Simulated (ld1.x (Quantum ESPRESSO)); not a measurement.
# An ultrasoft potential for Ce, from input to tests

Do these settings give a usable potential? It is generated, then checked for transferability, scattering, ghosts and hardness.

The numbers are computed with ld1.x (Quantum ESPRESSO) 7.5 (PBEsol, scalar-relativistic, spin-unpolarised reference atom).

**1. Settings**

Typed settings, in words:

```json
{
  "element": "cerium (Ce, Z = 58)",
  "type": "ultrasoft",
  "frozen core": "[Kr]",
  "valence charge": "22",
  "reference configuration": "4d10 4f1 5s2 5p6 5d1 6s2 6p0",
  "partial waves": "5s (bound): rcut 2.45, rcutus 3.15 bohr; 6s (bound): rcut 2.45, rcutus 3.15 bohr; 5p (bound): rcut 2.80, rcutus 3.20 bohr; 6p (bound, empty): rcut 2.80, rcutus 3.20 bohr; 4d (bound): rcut 1.05, rcutus 1.30 bohr; 5d (bound): rcut 1.05, rcutus 1.30 bohr; 4f (bound): rcut 1.50, rcutus 1.85 bohr; 4f channel at 0.05 Ry: rcut 1.50, rcutus 1.85 bohr",
  "local potential": "all-electron potential smoothed inside 2.00 bohr (lloc = -1)",
  "core correction": "not asked for",
  "augmentation charge": "PSQ, inside the norm-conserving radii"
}
```

**2. The generation run**

Contents of Ce.in:

```
 &input
   title='Ce', zed=58., rel=1, dft='PBESOL', iswitch=3,
   config='[Xe] 4f1 5d1 6s2 6p0',
   nld=4, rlderiv=3.50, eminld=-10.0, emaxld=5.0, deld=0.04
 /
 &inputp
   pseudotype=3, tm=.true., lloc=-1, rcloc=2.00,
   nlcc=.false.,
   which_augfun='PSQ', rmatch_augfun_nc=.true.,
   file_pseudopw='Ce.UPF', file_wfcaegen='ae.wfc', file_wfcncgen='nc.wfc', file_beta='beta', file_chi='chi', file_wfcusgen='us.wfc'
 /
8
5S  1  0   2.00   0.00  2.45  3.15  0.0
6S  2  0   2.00   0.00  2.45  3.15  0.0
5P  2  1   6.00   0.00  2.80  3.20  0.0
6P  3  1   0.00   0.00  2.80  3.20  0.0
4D  3  2  10.00   0.00  1.05  1.30  0.0
5D  4  2   1.00   0.00  1.05  1.30  0.0
4F  4  3   1.00   0.00  1.50  1.85  0.0
4F  4  3   0.00   0.05  1.50  1.85  0.0
 &test
   configts(1)='4d10 4f1 5s2 5p6 5d1 6s2 6p0'
 /
```

The run is started by

```sh
$ ld1.x < Ce.in > Ce.out
```

The output, Ce.out (without the banner and most projector matrices):

```text
     Program LD1 v.7.5
     --------------------------- All-electron run ----------------------------

     Ce
     scalar relativistic calculation

     atomic number is 58.00
     dft =PBESOL   lsd =0 sic =0 latt =0  beta=0.20 tr2=1.0E-14
     Exchange-correlation= PBESOL
                           (   1   4  10   8   0   0   0)
     mesh =1255 r(mesh) = 100.94310 a.u. xmin = -7.00 dx = 0.01250
     1 Ry =  13.60569312 eV, c = 137.03599908

     n l     nl                  e(Ry)          e(Ha)          e(eV)
     1 0     1S 1( 2.00)     -2958.5321     -1479.2660    -40252.8793
     2 0     2S 1( 2.00)      -473.7268      -236.8634     -6445.3818
     2 1     2P 1( 6.00)      -424.3235      -212.1617     -5773.2149
     3 0     3S 1( 2.00)      -101.9939       -50.9970     -1387.6982
     3 1     3P 1( 6.00)       -86.2843       -43.1422     -1173.9581
     4 0     4S 1( 2.00)       -20.6234       -10.3117      -280.5954
     4 1     4P 1( 6.00)       -15.4944        -7.7472      -210.8116
     3 2     3D 1(10.00)       -63.9573       -31.9787      -870.1839
     5 0     5S 1( 2.00)        -2.9850        -1.4925       -40.6124
     5 1     5P 1( 6.00)        -1.7070        -0.8535       -23.2247
     4 2     4D 1(10.00)        -8.1141        -4.0570      -110.3976
     4 3     4F 1( 1.00)        -0.3986        -0.1993        -5.4230
     5 2     5D 1( 1.00)        -0.2259        -0.1129        -3.0729
     6 0     6S 1( 2.00)        -0.2771        -0.1385        -3.7700
     6 1     6P 1( 0.00)        -0.0981        -0.0490        -1.3343

     final scf error:  4.6E-15 reached in  33 iterations

     Etot =  -17714.199227 Ry,   -8857.099613 Ha, -241013.958599 eV

     Ekin =   18774.876863 Ry,    9387.438431 Ha,  255445.213020 eV
     Encl =  -42917.060085 Ry,  -21458.530043 Ha, -583916.349258 eV
     Eh   =    6839.617506 Ry,    3419.808753 Ha,   93057.736867 eV
     Exc  =    -411.633511 Ry,    -205.816755 Ha,   -5600.559228 eV

     normalization and overlap integrals

     s(1S/1S) =  1.000000  <r> =   0.0246  <r2> =    0.0008  r(max) =   0.0158
     s(2S/2S) =  1.000000  <r> =   0.1052  <r2> =    0.0131  r(max) =   0.0887
     s(2P/2P) =  1.000000  <r> =   0.0924  <r2> =    0.0104  r(max) =   0.0717
     s(3S/3S) =  1.000000  <r> =   0.2788  <r2> =    0.0888  r(max) =   0.2534
     s(3P/3P) =  1.000000  <r> =   0.2768  <r2> =    0.0888  r(max) =   0.2502
     s(4S/4S) =  1.000000  <r> =   0.6375  <r2> =    0.4584  r(max) =   0.5928
     s(4P/4P) =  1.000000  <r> =   0.6750  <r2> =    0.5180  r(max) =   0.6154
     s(3D/3D) =  1.000000  <r> =   0.2537  <r2> =    0.0758  r(max) =   0.2049
     s(5S/5S) =  1.000000  <r> =   1.5165  <r2> =    2.5839  r(max) =   1.3697
     s(5P/5P) =  1.000000  <r> =   1.7596  <r2> =    3.5105  r(max) =   1.5520
     s(4D/4D) =  1.000000  <r> =   0.7445  <r2> =    0.6428  r(max) =   0.6551
     s(4F/4F) =  1.000000  <r> =   1.1046  <r2> =    1.6254  r(max) =   0.7061
     s(5D/5D) =  1.000000  <r> =   2.9501  <r2> =   10.5232  r(max) =   2.1751
     s(6S/6S) =  1.000000  <r> =   4.3238  <r2> =   21.1457  r(max) =   3.7231
     s(6P/6P) =  1.000000  <r> =   5.8520  <r2> =   39.2808  r(max) =   4.8407

     ------------------------ End of All-electron run ------------------------

     --------------------- Generating US pseudopotential ---------------------

      Generating local potential from pseudized AE potential:
      Matching radius rcloc =   2.0000

      Local pseudo, rcloc= 1.993 Estimated cut-off energy=     6.29 Ry
      Wfc-us  5S rcutus= 3.125  Estimated cut-off energy=     6.03 Ry
      Wfc-us  6S rcutus= 3.125  Estimated cut-off energy=    12.26 Ry
      Wfc-us  5P rcutus= 3.205  Estimated cut-off energy=     8.56 Ry
      Wfc-us  6P rcutus= 3.205  Estimated cut-off energy=    16.03 Ry
      Wfc-us  4D rcutus= 1.303  Estimated cut-off energy=    72.65 Ry
      Wfc-us  5D rcutus= 1.303  Estimated cut-off energy=    58.33 Ry
      Wfc-us  4F rcutus= 1.849  Estimated cut-off energy=    46.69 Ry
      Wfc-us  4F rcutus= 1.849  Estimated cut-off energy=    58.78 Ry

      Problem with multipole  4  1:  6  2 l3=  3     -0.0000102

     Q pseudized with Bessel functions
     Expected ecutrho=     417.1988 due to l1=  2   l2=  3

     ------------------- End of pseudopotential generation -------------------

     [... the all-electron block is printed once more ...]


     Computing logarithmic derivative in   3.51953
     Computing logarithmic derivative in   3.51953
     Computing the partial wave expansion
     R is outside the sphere for l=    0 j= 0.00
     R is outside the sphere for l=    0 j= 0.00
     R is outside the sphere for l=    1 j= 0.00
     R is outside the sphere for l=    1 j= 0.00
     R is outside the sphere for l=    2 j= 0.00
     R is outside the sphere for l=    2 j= 0.00
     R is outside the sphere for l=    3 j= 0.00
     R is outside the sphere for l=    3 j= 0.00

     ---------------------- Testing the pseudopotential ----------------------

     Ce
     scalar relativistic calculation

     atomic number is 58.00   valence charge is 22.00
     dft =PBESOL   lsd =0 sic =0 latt =0  beta=0.20 tr2=1.0E-14
     mesh =1255 r(mesh) = 100.94310 xmin = -7.00 dx = 0.01250

     n l     nl             e AE (Ry)        e PS (Ry)    De AE-PS (Ry)
     3 2     4D   1(10.00)       -8.11408       -8.11402       -0.00005
     4 3     4F   1( 1.00)       -0.39859       -0.39855       -0.00004
     1 0     5S   1( 2.00)       -2.98496       -2.98493       -0.00003
     2 1     5P   1( 6.00)       -1.70699       -1.70696       -0.00002
     4 2     5D   1( 1.00)       -0.22586       -0.22584       -0.00002
     2 0     6S   1( 2.00)       -0.27709       -0.27709       -0.00001
     3 1     6P   1( 0.00)       -0.09807       -0.09807        0.00000

     eps = 3.8E-15  iter =  8

     Etot =  -17714.199227 Ry,   -8857.099613 Ha, -241013.958599 eV
     Etotps =  -424.893320 Ry,    -212.446660 Ha,   -5780.968128 eV

     Ekin =      90.042402 Ry,      45.021201 Ha,    1225.089286 eV
     Encl =    -796.135710 Ry,    -398.067855 Ha,  -10831.978158 eV
     Ehrt =     336.630407 Ry,     168.315204 Ha,    4580.090020 eV
     Ecxc =     -32.940150 Ry,     -16.470075 Ha,    -448.173576 eV
     Epseu=     -22.490269 Ry,     -11.245135 Ha,    -305.995701 eV

     ---------------------- End of pseudopotential test ----------------------
```

It took 1.3 s on 1 thread of Neoverse-V2, shared host. This counts the later configuration tests of the new file too.

Partial waves on a coarse radial grid (AE all-electron, PS pseudo):

```
r (bohr)    6p AE    6p PS    5d AE    5d PS
   0.160   0.0639   0.0242   0.1775  -0.0025
   0.320  -0.0038   0.0929  -0.0417  -0.0163
   0.480  -0.1127   0.1949  -0.2516  -0.0371
   0.640  -0.0871   0.3139  -0.2549  -0.0427
   0.800   0.0067   0.4312  -0.1280  -0.0063
   0.960   0.1009   0.5284   0.0415   0.0834
   1.120   0.1658   0.5912   0.2053   0.2113
   1.280   0.1957   0.6105   0.3434   0.3434
   1.440   0.1949   0.5846   0.4503   0.4503
   1.600   0.1707   0.5177   0.5270   0.5270
   1.760   0.1305   0.4199   0.5778   0.5778
   1.920   0.0807   0.3039   0.6073   0.6073
   2.080   0.0261   0.1831   0.6202   0.6202
   2.240  -0.0298   0.0688   0.6207   0.6207
   2.400  -0.0847  -0.0311   0.6122   0.6122
   2.560  -0.1370  -0.1132   0.5973   0.5973
   2.720  -0.1857  -0.1780   0.5781   0.5781
   2.880  -0.2305  -0.2291   0.5563   0.5563
   3.040  -0.2710  -0.2710   0.5330   0.5330
   3.200  -0.3073  -0.3073   0.5088   0.5088
   3.360  -0.3393  -0.3393   0.4844   0.4844
   3.520  -0.3673  -0.3673   0.4601   0.4601
   3.680  -0.3913  -0.3913   0.4362   0.4362
   3.840  -0.4114  -0.4114   0.4127   0.4127
   4.000  -0.4281  -0.4281   0.3899   0.3899
   4.160  -0.4413  -0.4413   0.3677   0.3677
```

**3. Transferability test**

Contents of Ce.test.in:

```
 &input
   title='Ce', zed=58., rel=1, dft='PBESOL', iswitch=2,
   config='[Xe] 4f1 5d1 6s2 6p0'
 /
 &test
   file_pseudo='Ce.UPF', nconf=8,
   configts(1)='4d10 4f1 5s2 5p6 5d1 6s2 6p0',
   configts(2)='4d10 4f1 5s2 5p6 5d1 6s1 6p0',
   configts(3)='4d10 4f1 5s2 5p6 5d1 6s0 6p0',
   configts(4)='4d10 4f1 5s2 5p6 5d0 6s0 6p0',
   configts(5)='4d10 4f2 5s2 5p6 5d0 6s2 6p0',
   configts(6)='4d10 4f0 5s2 5p6 5d1 6s2 6p0',
   configts(7)='4d10 4f0 5s2 5p6 5d2 6s2 6p0',
   configts(8)='4d10 4f0 5s2 5p6 5d2 6s1 6p0'
 /
```

The run is started by

```sh
$ ld1.x < Ce.test.in > Ce.test.out
```

Ce.test.out, the pseudopotential blocks:

```text
     ---------------------- Testing the pseudopotential ----------------------

     Ce
     scalar relativistic calculation

     atomic number is 58.00   valence charge is 22.00
     dft =PBESOL   lsd =0 sic =0 latt =0  beta=0.20 tr2=1.0E-14
     mesh =1255 r(mesh) = 100.94310 xmin = -7.00 dx = 0.01250

     n l     nl             e AE (Ry)        e PS (Ry)    De AE-PS (Ry)
     3 2     4D   1(10.00)       -8.11408       -8.11402       -0.00005
     4 3     4F   1( 1.00)       -0.39859       -0.39855       -0.00004
     1 0     5S   1( 2.00)       -2.98496       -2.98493       -0.00003
     2 1     5P   1( 6.00)       -1.70699       -1.70696       -0.00002
     4 2     5D   1( 1.00)       -0.22586       -0.22584       -0.00002
     2 0     6S   1( 2.00)       -0.27709       -0.27709       -0.00001
     3 1     6P   1( 0.00)       -0.09807       -0.09807        0.00000

     eps = 3.9E-15  iter =  8

     Etot =  -17714.199227 Ry,   -8857.099613 Ha, -241013.958600 eV
     Etotps =  -424.893321 Ry,    -212.446660 Ha,   -5780.968132 eV

     Ekin =      90.042400 Ry,      45.021200 Ha,    1225.089268 eV
     Encl =    -796.135709 Ry,    -398.067855 Ha,  -10831.978141 eV
     Ehrt =     336.630406 Ry,     168.315203 Ha,    4580.090006 eV
     Ecxc =     -32.940150 Ry,     -16.470075 Ha,    -448.173575 eV
     Epseu=     -22.490268 Ry,     -11.245134 Ha,    -305.995689 eV

     ---------------------- End of pseudopotential test ----------------------
```

7 tests gave no usable energy difference (4d10 4f1 5s2 5p6 5d1 6s1 6p0; 4d10 4f1 5s2 5p6 5d1 6s0 6p0; 4d10 4f1 5s2 5p6 5d0 6s0 6p0; 4d10 4f2 5s2 5p6 5d0 6s2 6p0; others); the test run stopped with "negative rho".

**4. Logarithmic derivatives**

Taken from the files of the generation run. The phase is arctan(r·u′/u) with u = r·R, unwrapped, with energies in Ry. A pole is an energy at which the radial function vanishes at the test radius. The pseudo phase is shifted by a multiple of π to meet the all-electron one at the reference energy. Levels narrower than the energy grid can be missing from the poles. Left out: s, p, where the overlap operator is not positive , so their phases aren't trusted. The last column is the largest difference on the grid between −1 and +1 Ry.

| channel | radius (bohr) | reference (Ry) | poles AE | poles PS | window around the reference with phases within 0.05 rad (Ry) | largest difference near zero (rad) |
| --- | --- | --- | --- | --- | --- | --- |
| d | 3.52 | -0.23 | 0.20, 4.00 | 0.20, 4.16 | below 1.6 | 0.002 |
| f | 3.52 | -0.40 | -0.37, 2.31 | -0.37, 2.31 | below 3.7 | 0.002 |

Phases (rad) along the scan:

```
E (Ry)    d AE    d PS    f AE    f PS
-10.00   1.480   1.480   1.483   1.483
 -9.52   1.478   1.478   1.480   1.480
 -9.04   1.475   1.475   1.478   1.478
 -8.56   1.473   1.473   1.476   1.476
 -8.08   1.470   1.470   1.473   1.473
 -7.60   1.466   1.466   1.470   1.470
 -7.12   1.463   1.463   1.467   1.467
 -6.64   1.459   1.459   1.464   1.464
 -6.16   1.455   1.455   1.460   1.460
 -5.68   1.450   1.450   1.455   1.455
 -5.20   1.444   1.444   1.450   1.450
 -4.72   1.437   1.437   1.445   1.445
 -4.24   1.429   1.429   1.439   1.439
 -3.76   1.420   1.420   1.431   1.431
 -3.28   1.409   1.409   1.422   1.422
 -2.80   1.394   1.394   1.412   1.412
 -2.32   1.374   1.374   1.398   1.398
 -1.84   1.344   1.344   1.380   1.380
 -1.36   1.294   1.294   1.355   1.355
 -0.88   1.178   1.178   1.314   1.314
 -0.40   0.366   0.366  -1.171  -1.169
  0.08  -1.494  -1.494  -1.928  -1.928
  0.56  -1.710  -1.709  -2.192  -2.192
  1.04  -1.873  -1.869  -3.429  -3.428
  1.52  -2.270  -2.238  -4.420  -4.419
  2.00  -3.803  -3.709  -4.640  -4.639
  2.48  -4.419  -4.392  -4.746  -4.744
  2.96  -4.579  -4.564  -4.837  -4.833
  3.44  -4.655  -4.643  -4.981  -4.966
  3.92  -4.705  -4.692  -5.528  -5.406
  4.40  -4.746  -4.731  -7.303  -7.173
  4.88  -4.788  -4.766  -7.649  -7.615
```

**5. Cutoff and ghost test in a Bessel basis**

This step uses the generator's waves and projectors in a separate script. Basis: spherical Bessel functions vanishing at 20 bohr, q² up to the cutoff; potential fixed at the reference.

No cutoffs are read. The overlap operator is not positive in s, p (lowest eigenvalue -0.317), so the test is not defined there. The ghost test is not conclusive.

**6. Results**

| quantity | value |
| --- | --- |
| cutoffs | not determined |
| bound ghosts | not determined |
| configuration tests | no usable energy difference |
| largest phase difference near zero energy, channels read | 0.002 rad |
| lowest eigenvalue of the overlap (Bessel basis) | -0.317 (p) |
| density cutoff estimated by the generator | 417 Ry |

What this shows: The overlap operator is not positive definite in s, p, so a plane-wave run would break down once the basis is large enough. The test run broke off, so later configurations gave nothing; no test gave an energy difference. No cutoffs are read. Ghosts could not be judged. Near zero energy the phases of the channels with partial waves that could be evaluated agree within 0.002 rad. All of this concerns the isolated atom, not yet a solid.
